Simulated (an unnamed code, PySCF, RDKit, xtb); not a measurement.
# CH4AuInO: a search for the lowest isomer, part 2 of 2

Only the formula CH4AuInO is given. Aim: find the structure of lowest free energy at 298.15 K, then its properties.

xtb, the unnamed code and PySCF; isolated molecules. Earlier steps stand in the parts before.

## Step 11: c917a at CCSD(T)/def2-SVP

Input file input.yaml:

```yaml
crystal:
  periodic: [false, false, false]
  atoms:
    - {symbol: C, position_ang: [-0.073666, -0.249170, 0.037491]}
    - {symbol: Au, position_ang: [-2.895829, -1.150159, 1.175805]}
    - {symbol: In, position_ang: [-2.213862, 1.633104, 1.904562]}
    - {symbol: O, position_ang: [-1.201929, 0.113422, 0.775235]}
    - {symbol: H, position_ang: [-4.195942, -1.927276, 1.558645]}
    - {symbol: H, position_ang: [-0.338093, -0.528039, -0.998975]}
    - {symbol: H, position_ang: [0.647149, 0.586544, -0.016472]}
    - {symbol: H, position_ang: [0.449188, -1.110845, 0.491464]}
basis:
  gaussian:
    orbitals: def2-SVP
correlation:
  method: ccsd_t
  frozen_orbitals: {Au: 0, In: 4, O: 1, C: 1, H: 0}
```

Command:

```
$ dft run input.yaml --threads 2 --pin off --max-ram 4350MiB --events-out events.jsonl --progress --plain --runs-dir runs
```

What it wrote, cut to the lines that bear on the results:

```text
Warning: RAYON_NUM_THREADS=2 ignored (pool sized by the plan → 2); use --threads N
Functional definition: HF
  name "HF"
[...]
1149 factors; integrals over basis functions are off by at most 1.0e-3 eV
[...]
mean field -11945.66217448 eV, -438.9949878515 hartree, gradient 1.6e-6 eV, S^2 0.000000; 0 other end points of the search recorded, 0 dependent functions left out
6 core orbitals not correlated, not the lowest: weight in the atoms' cores, before any rotation towards them, 1.000 or more for the frozen orbitals, at most 0.000 for the correlated occupied ones
reference -11945.66217448 eV, -438.9949878515 hartree; 23, 23 occupied and 77, 77 virtual orbitals, 1149 factors
second order -21.72155814 eV of doubles, -0.00000000 eV of singles
cycle   1  -20.77253965 eV  change    9.5e-1 eV  update   1.6e-1
[...]
cycle  12  -21.71758582 eV  change   -1.6e-5 eV  update   7.1e-6
perturbative correction -0.64841647 eV, -0.0238288657 hartree
Total energy: -11968.02817677 eV, -439.8169232754 hartree
```

Run time: 22 s. Hardware: 2 threads of Intel Xeon at 2.70GHz, shared host.

## Step 12: The ranking

Energies in kcal/mol from c591; G adds the thermal terms to the CCSD(T)/def2-SVP + MP2/def2-TZVPP - MP2/def2-SVP energy. The columns left of the relaxed level are at the tight-binding geometries.

| label | SMILES | spin | GFN2-xTB | r2SCAN-D4/def2-SVP | PBE0-D3(BJ)/def2-SVP | HF/def2-SVP | MP2/def2-SVP | CCSD(T)/def2-SVP + MP2/def2-TZVPP - MP2/def2-SVP | G | share at equilibrium | T1 |
| --- | --- | --- | --- | --- | --- | --- | --- | --- | --- | --- | --- |
| c591 | [CH3][Au]1[OH][In]1 ‡ | singlet | 0.0 | 0.0 | 0.0 | 0.0 | 0.0 | 0.0 | 0.0 | 100.0 % | 0.016 |
| c917a | [CH3][O]1[In][AuH]1 ‡ | singlet | -16.1 | 13.2 | 9.8 | 5.0 | 13.3 | 15.3 | 15.3 | < 0.1 % | 0.018 |

‡ marks the bonded skeleton alone, with all bonds drawn single: no Lewis structure was assigned that passes a check against the bond lengths.

Lowest found: c591, `[CH3][Au]1[OH][In]1` ‡, a singlet of point group C1. Bond lengths: C1–Au2 2.017 Å, Au2–In3 2.930 Å, Au2–O4 2.158 Å, In3–O4 2.166 Å, O4–H5 0.965 Å, C1–H6 1.102 Å, C1–H7 1.103 Å, C1–H8 1.102 Å. Some angles: C1–Au2–In3 128.2°, C1–Au2–O4 175.4°, In3–Au2–O4 47.5°, Au2–In3–O4 47.2°, Au2–O4–In3 85.3°, Au2–C1–H6 111.5°, Au2–C1–H7 109.5°, Au2–C1–H8 110.9°, Au2–O4–H5 114.4°, In3–O4–H5 128.0°.

```xyz
8

C     0.0621   -0.9716    1.9170
Au    0.2308    0.4190    0.4654
In   -0.4978    0.1811   -2.3625
O     0.2955    1.8140   -1.1801
H     1.1405    2.2670   -1.2851
H     0.4897   -1.9372    1.6029
H     0.6032   -0.6319    2.8164
H    -0.9939   -1.1294    2.1901
```

‡ marks the bonded skeleton alone, with all bonds drawn single: no Lewis structure was assigned that passes a check against the bond lengths.

## Step 13: Density, orbitals and dipole (PBE0/def2-TZVPD)

Input file input.yaml:

```yaml
crystal:
  periodic: [false, false, false]
  atoms:
    - {symbol: C, position_ang: [0.062053, -0.971643, 1.917022]}
    - {symbol: Au, position_ang: [0.230823, 0.418978, 0.465432]}
    - {symbol: In, position_ang: [-0.497796, 0.181053, -2.362495]}
    - {symbol: O, position_ang: [0.295488, 1.813952, -1.180101]}
    - {symbol: H, position_ang: [1.140461, 2.267020, -1.285084]}
    - {symbol: H, position_ang: [0.489726, -1.937213, 1.602855]}
    - {symbol: H, position_ang: [0.603186, -0.631931, 2.816428]}
    - {symbol: H, position_ang: [-0.993900, -1.129394, 2.190103]}
basis:
  gaussian: {orbitals: def2-TZVPD}
output: {forces: true, orbitals: {seedname: orbitals}}
hamiltonian: {xc: pbe0}
```

Command:

```
$ dft run input.yaml --threads 2 --pin off --max-ram 4350MiB --events-out events.jsonl --progress --plain --runs-dir runs
```

What it wrote, cut to the lines that bear on the results:

```text
Warning: RAYON_NUM_THREADS=2 ignored (pool sized by the plan → 2); use --threads N
Functional definition: PBE0
  name "PBE0"
[...]
1486 factors; their error is unknown
[...]
mean field -12016.40933030 eV, -441.5948978738 hartree, gradient 3.9e-5 eV, S^2 0.000000; 0 other end points of the search recorded, 0 dependent functions left out
[...]
reference -12016.40937159 eV, -441.5948993911 hartree; 29, 29 occupied and 183, 183 virtual orbitals, 1486 factors
Total energy: -12016.40937159 eV, -441.5948993911 hartree
Atom 0 at     0.062053    -0.971643     1.917022 Å, force    -0.026451    -0.186609     0.208997 eV/Å
Atom 1 at     0.230823     0.418978     0.465432 Å, force    -0.016939    -0.003811    -0.167505 eV/Å
Atom 2 at    -0.497796     0.181053    -2.362495 Å, force     0.074593     0.072420     0.177134 eV/Å
Atom 3 at     0.295488     1.813952    -1.180101 Å, force     0.083937     0.020450    -0.022711 eV/Å
Atom 4 at     1.140461     2.267020    -1.285084 Å, force    -0.145846    -0.130833     0.041950 eV/Å
Atom 5 at     0.489726    -1.937213     1.602855 Å, force    -0.109937     0.259765     0.069198 eV/Å
Atom 6 at     0.603186    -0.631931     2.816428 Å, force    -0.133555    -0.078458    -0.228306 eV/Å
Atom 7 at    -0.993900    -1.129394     2.190103 Å, force     0.274198     0.047077    -0.078758 eV/Å
Dipole moment:     0.068177     0.058150    -0.730532 e Å
```

Wall time 9 s (2 threads of Intel Xeon at 2.70GHz, shared host).

## Step 14: Frequencies after a tight-binding relaxation (GFN2-xTB)

Input file start.xyz:

```xyz
8
c591
C      0.062053    -0.971643     1.917022
Au     0.230823     0.418978     0.465432
In    -0.497796     0.181053    -2.362495
O      0.295488     1.813952    -1.180101
H      1.140461     2.267020    -1.285084
H      0.489726    -1.937213     1.602855
H      0.603186    -0.631931     2.816428
H     -0.993900    -1.129394     2.190103
```

Command:

```
$ xtb start.xyz --gfn 2 --ohess tight
```

What it wrote, cut to the lines that bear on the results:

```text
* xtb version 6.7.1
[...]
          :  # basis functions                  32          :
[...]
          :  # electrons                        28          :
[...]
          :  Hamiltonian                  GFN2-xTB          :
[...]
          :  net charge                          0          :
          :  unpaired electrons                  0          :
[...]
   *** convergence criteria satisfied after 11 iterations ***
[...]
   *** GEOMETRY OPTIMIZATION CONVERGED AFTER 11 ITERATIONS ***
[...]
   *** convergence criteria satisfied after 3 iterations ***
[...]
         ::                     SUMMARY                     ::
         :::::::::::::::::::::::::::::::::::::::::::::::::::::
         :: total energy             -13.396515130362 Eh    ::
         :: gradient norm              0.000759873932 Eh/a0 ::
         :: HOMO-LUMO gap              4.561175706404 eV    ::
         ::.................................................::
         :: SCC energy               -13.474068472670 Eh    ::
         :: -> isotropic ES            0.056540482962 Eh    ::
         :: -> anisotropic ES          0.003441044667 Eh    ::
         :: -> anisotropic XC          0.002508095665 Eh    ::
         :: -> dispersion             -0.004835300702 Eh    ::
         :: repulsion energy           0.077553342309 Eh    ::
         :: add. restraining           0.000000000000 Eh    ::
         :: total charge              -0.000000000000 e     ::
         :::::::::::::::::::::::::::::::::::::::::::::::::::::
[...]
        14        2.0000           -0.3465991              -9.4314 (HOMO)
        15                         -0.1789789              -4.8703 (LUMO)
[...]
     #   Z          covCN         q      C6AA      α(0)
     1   6 C        3.738    -0.209    24.726     7.096
     2  79 Au       2.388     0.202   278.218    31.952
     3  49 In       1.467     0.368   386.870    45.679
     4   8 O        2.233    -0.594    24.956     6.747
     5   1 H        0.806     0.271     0.816     1.419
     6   1 H        0.925    -0.014     3.319     2.849
     7   1 H        0.925    -0.009     3.217     2.805
     8   1 H        0.925    -0.014     3.315     2.847
[...]
          | TOTAL ENERGY              -13.396515130362 Eh   |
          | TOTAL ENTHALPY            -13.339478258042 Eh   |
          | TOTAL FREE ENERGY         -13.383557134865 Eh   |
          | GRADIENT NORM               0.000759860730 Eh/α |
[...]
```

## Step 15: Electronic excitations (TD-B3LYP/def2-SVPD)

An in-house driver calls PySCF's response routines at TD-B3LYP/def2-SVPD; it has no typed input.

What it wrote:

```text
coarse grid: 37272 points
cycle   1  E = -439.7885241473  dE = -3.137e+01  |g| = 2.766e+00  |ddm| = 1.811e+01
cycle   2  E = -409.3033244133  dE =  3.049e+01  |g| = 7.419e+00  |ddm| = 1.128e+02
cycle   3  E = -440.8133128696  dE = -3.151e+01  |g| = 1.700e+00  |ddm| = 1.128e+02
cycle   4  E = -441.6578047691  dE = -8.445e-01  |g| = 5.012e-01  |ddm| = 3.733e+00
cycle   5  E = -441.6660669003  dE = -8.262e-03  |g| = 4.619e-01  |ddm| = 1.438e+00
cycle   6  E = -441.7098821980  dE = -4.382e-02  |g| = 1.336e-01  |ddm| = 5.955e-01
cycle   7  E = -441.7133176181  dE = -3.435e-03  |g| = 4.511e-02  |ddm| = 1.706e-01
cycle   8  E = -441.7137278283  dE = -4.102e-04  |g| = 8.884e-03  |ddm| = 6.540e-02
cycle   9  E = -441.7137434040  dE = -1.558e-05  |g| = 3.595e-03  |ddm| = 1.537e-02
cycle  10  E = -441.7137458316  dE = -2.428e-06  |g| = 1.175e-03  |ddm| = 5.093e-03
final grid: 73544 points
cycle  11  E = -441.7137232800  dE =  3.057e-07  |g| = 1.790e-03  |ddm| = 5.157e-03
cycle  12  E = -441.7137221508  dE =  1.129e-06  |g| = 2.863e-03  |ddm| = 5.302e-03
cycle  13  E = -441.7137240291  dE = -1.878e-06  |g| = 1.045e-04  |ddm| = 3.234e-03
cycle  14  E = -441.7137240319  dE = -2.779e-09  |g| = 5.538e-05  |ddm| = 2.255e-04
cycle  15  E = -441.7137240325  dE = -5.890e-10  |g| = 1.021e-05  |ddm| = 6.030e-05
converged SCF energy = -441.7137240325

Static polarisability (au): isotropic 98.544, principal 72.927 87.128 135.577

Singlet excitations
state   eV       nm        f      main configurations
  1   3.6705    337.8   0.00730   H->L 0.98
  2   4.0190    308.5   0.11834   H->L+1 0.92
  3   4.3466    285.2   0.00798   H-1->L 0.89
  4   4.5129    274.7   0.00331   H-1->L+1 0.88
  5   4.8521    255.5   0.00366   H-3->L 0.44, H-2->L 0.43
  6   4.9618    249.9   0.02018   H-2->L 0.33, H->L+2 0.24, H-3->L 0.16
  7   4.9965    248.1   0.00612   H-2->L+1 0.36, H-3->L+1 0.32, H-3->L 0.22
  8   5.0778    244.2   0.03074   H->L+2 0.32, H-2->L+1 0.28, H-4->L 0.23

Triplet excitations (Tamm-Dancoff, eV): 3.2322 3.4089 4.0995
```

The roots found:

| excited state | energy (eV) | strength |
| --- | --- | --- |
| 1 | 3.671 | 0.0073 |
| 2 | 4.019 | 0.1183 |
| 3 | 4.347 | 0.0080 |
| 4 | 4.513 | 0.0033 |
| 5 | 4.852 | 0.0037 |
| 6 | 4.962 | 0.0202 |
| 7 | 4.997 | 0.0061 |
| 8 | 5.078 | 0.0307 |

## Step 16: The cation at the same geometry (PBE0/def2-TZVPD)

input.yaml, as its differences from that of step 13:

```diff
@@ -12,4 +12,9 @@
 basis:
-  gaussian: {orbitals: def2-TZVPD}
-output: {forces: true, orbitals: {seedname: orbitals}}
-hamiltonian: {xc: pbe0}
+  gaussian:
+    orbitals: def2-TZVPD
+hamiltonian:
+  xc: pbe0
+magnetization:
+  spin_polarized: true
+  initial_magnetization: 1
+total_charge: 1
```

Command:

```
$ dft run input.yaml --threads 2 --pin off --max-ram 4350MiB --events-out events.jsonl --progress --plain --runs-dir runs
```

What it wrote:

```text
Warning: RAYON_NUM_THREADS=2 ignored (pool sized by the plan → 2); use --threads N
Functional definition: PBE0
  name "PBE0"
  parameter a = 0.25
  parameter kappa = 0.804
  parameter beta = 0.06672455060314922
  exchange = (1 - a)*pbe_x(kappa = kappa, mu = beta*pi^2/3) + a*exact_x
  correlation = pbe_c(beta = beta)
1486 factors; their error is unknown
mean field evaluation 1: about -11981.1252 eV, gradient 7.7e1 eV
mean field evaluation 2: about -11680.2135 eV, gradient 2.4e2 eV
mean field evaluation 4: about -12000.6554 eV, gradient 4.2e1 eV
mean field evaluation 8: about -12007.9479 eV, gradient 6.2e-1 eV
mean field evaluation 16: about -12008.0312 eV, gradient 1.2e-2 eV
mean field evaluation 32: about -12008.0312 eV, gradient 3.2e-5 eV
mean field -12008.03120601 eV, -441.2870074849 hartree, gradient 3.2e-5 eV, S^2 0.759940; 2 other end points of the search recorded, 0 dependent functions left out
reference -12008.03124346 eV, -441.2870088614 hartree; 29, 28 occupied and 183, 184 virtual orbitals, 1486 factors
Total energy: -12008.03124346 eV, -441.2870088614 hartree
```

Wall time 17 s (2 threads of Intel Xeon at 2.70GHz, shared host); peak memory 0.78 GiB.

Difference from the parent: 8.38 eV.

## Step 17: The anion at the same geometry (PBE0/def2-TZVPD)

input.yaml, as its differences from that of step 16:

```diff
@@ -14,4 +14,3 @@
     orbitals: def2-TZVPD
-hamiltonian:
-  xc: pbe0
+total_charge: -1
 magnetization:
@@ -19,2 +18,5 @@
   initial_magnetization: 1
-total_charge: 1
+hamiltonian:
+  xc: pbe0
+scf:
+  lower_state_search: "off"
```

Command:

```
$ dft run input.yaml --threads 2 --pin off --max-ram 4350MiB --events-out events.jsonl --progress --plain --runs-dir runs
```

What it wrote, cut to the lines that bear on the results:

```text
Warning: RAYON_NUM_THREADS=2 ignored (pool sized by the plan → 2); use --threads N
Functional definition: PBE0
  name "PBE0"
[...]
1486 factors; their error is unknown
[...]
mean field -12016.81832403 eV, -441.6099281160 hartree, gradient 8.8e-6 eV, S^2 0.753879; 0 other end points of the search recorded, 0 dependent functions left out
reference -12016.81836640 eV, -441.6099296733 hartree; 30, 29 occupied and 182, 183 virtual orbitals, 1486 factors
Total energy: -12016.81836640 eV, -441.6099296733 hartree
Checks for a lower state left out: stability, starts, cluster_reference, orbital_swaps, neighbouring_geometries, increment
```

Run time: 11 s. Hardware: 2 threads of Intel Xeon at 2.70GHz, shared host; peak memory 0.7 GiB.

Parent less the species with the added electron: 0.41 eV.

## Step 18: The triplet at the same geometry (PBE0/def2-TZVPD)

input.yaml, as its differences from that of step 17:

```diff
@@ -14,9 +14,7 @@
     orbitals: def2-TZVPD
-total_charge: -1
 magnetization:
   spin_polarized: true
-  initial_magnetization: 1
+  initial_magnetization: 2
+total_charge: 0
 hamiltonian:
-  xc: pbe0
-scf:
-  lower_state_search: "off"
+  xc: {name: PBE0}
```

Command:

```
$ dft run input.yaml --threads 2 --pin off --max-ram 4350MiB --events-out events.jsonl --progress --plain --runs-dir runs
```

What it wrote:

```text
Warning: RAYON_NUM_THREADS=2 ignored (pool sized by the plan → 2); use --threads N
Functional definition: PBE0
  name "PBE0"
  parameter a = 0.25
  parameter kappa = 0.804
  parameter beta = 0.06672455060314922
  exchange = (1 - a)*pbe_x(kappa = kappa, mu = beta*pi^2/3) + a*exact_x
  correlation = pbe_c(beta = beta)
1486 factors; their error is unknown
mean field evaluation 1: about -11996.6807 eV, gradient 5.7e1 eV
mean field evaluation 2: about -11859.8693 eV, gradient 1.5e2 eV
mean field evaluation 4: about -12011.0424 eV, gradient 2.2e1 eV
mean field evaluation 8: about -12012.9812 eV, gradient 4.2e-1 eV
mean field evaluation 16: about -12013.0313 eV, gradient 2.0e-1 eV
mean field evaluation 32: about -12012.8592 eV, gradient 3.4e0 eV
mean field -12013.16194354 eV, -441.4755586114 hartree, gradient 6.3e-6 eV, S^2 2.007620; 5 other end points of the search recorded, 0 dependent functions left out
reference -12013.16198862 eV, -441.4755602681 hartree; 30, 28 occupied and 182, 184 virtual orbitals, 1486 factors
Total energy: -12013.16198862 eV, -441.4755602681 hartree
```

Wall time 40 s (2 threads of Intel Xeon at 2.70GHz, shared host); peak memory 1.1 GiB.

It lies 3.25 eV above the singlet.

## Step 19: Outcome

This closing draws on all 2 parts.

| quantity | value |
| --- | --- |
| lowest structure found | [CH3][Au]1[OH][In]1 ‡, singlet, C1 |
| next finalist | [CH3][O]1[In][AuH]1 ‡, singlet, 15.3 kcal/mol higher in G |
| share at equilibrium, among the finalists | 100.0 % |
| funnel | 49 starts, 36 minima at GFN2-xTB, 9 screening runs, 3 relaxed, 2 ranked |
| harmonic wavenumbers, lowest and highest (PBE0-D3(BJ)/def2-SVP) | 34 and 3884 cm⁻¹ |
| rotational constants, same geometry | 0.2061, 0.02348, 0.02118 cm⁻¹ |
| dipole moment (PBE0/def2-TZVPD) | 3.54 D |
| HOMO energy (PBE0/def2-TZVPD) | -6.58 eV |
| LUMO energy (PBE0/def2-TZVPD) | -1.82 eV |
| HOMO–LUMO gap (PBE0/def2-TZVPD) | 4.76 eV |
| lowest excitation (TD-B3LYP/def2-SVPD) | 3.67 eV (f = 0.007) |
| strongest of the states computed, same level | 4.02 eV (f = 0.118) |
| lowest triplet excitation, same level, Tamm-Dancoff | 3.23 eV |
| vertical ionisation energy | 8.38 eV |
| vertical electron affinity | 0.41 eV |
| vertical triplet less singlet | +3.25 eV |

The lowest structure found is `[CH3][Au]1[OH][In]1` ‡. The margin of 15.3 kcal/mol over the next finalist is beyond the usual error of the last level; it says nothing of structures that weren't ranked. r2SCAN-D4/def2-SVP, PBE0-D3(BJ)/def2-SVP, HF/def2-SVP and MP2/def2-SVP already put its bonding pattern lowest among the structures in one piece; GFN2-xTB favours the singlet [CH3][O]1[In][AuH]1 ‡. Spin-orbit coupling, which matters for elements this heavy, is left out. The search is not exhaustive (a finite list of starts, one conformer a finalist), so a lower isomer can't be ruled out. Patterns outside the rules of the enumeration were met only by chance.

‡ marks the bonded skeleton alone, with all bonds drawn single: no Lewis structure was assigned that passes a check against the bond lengths.
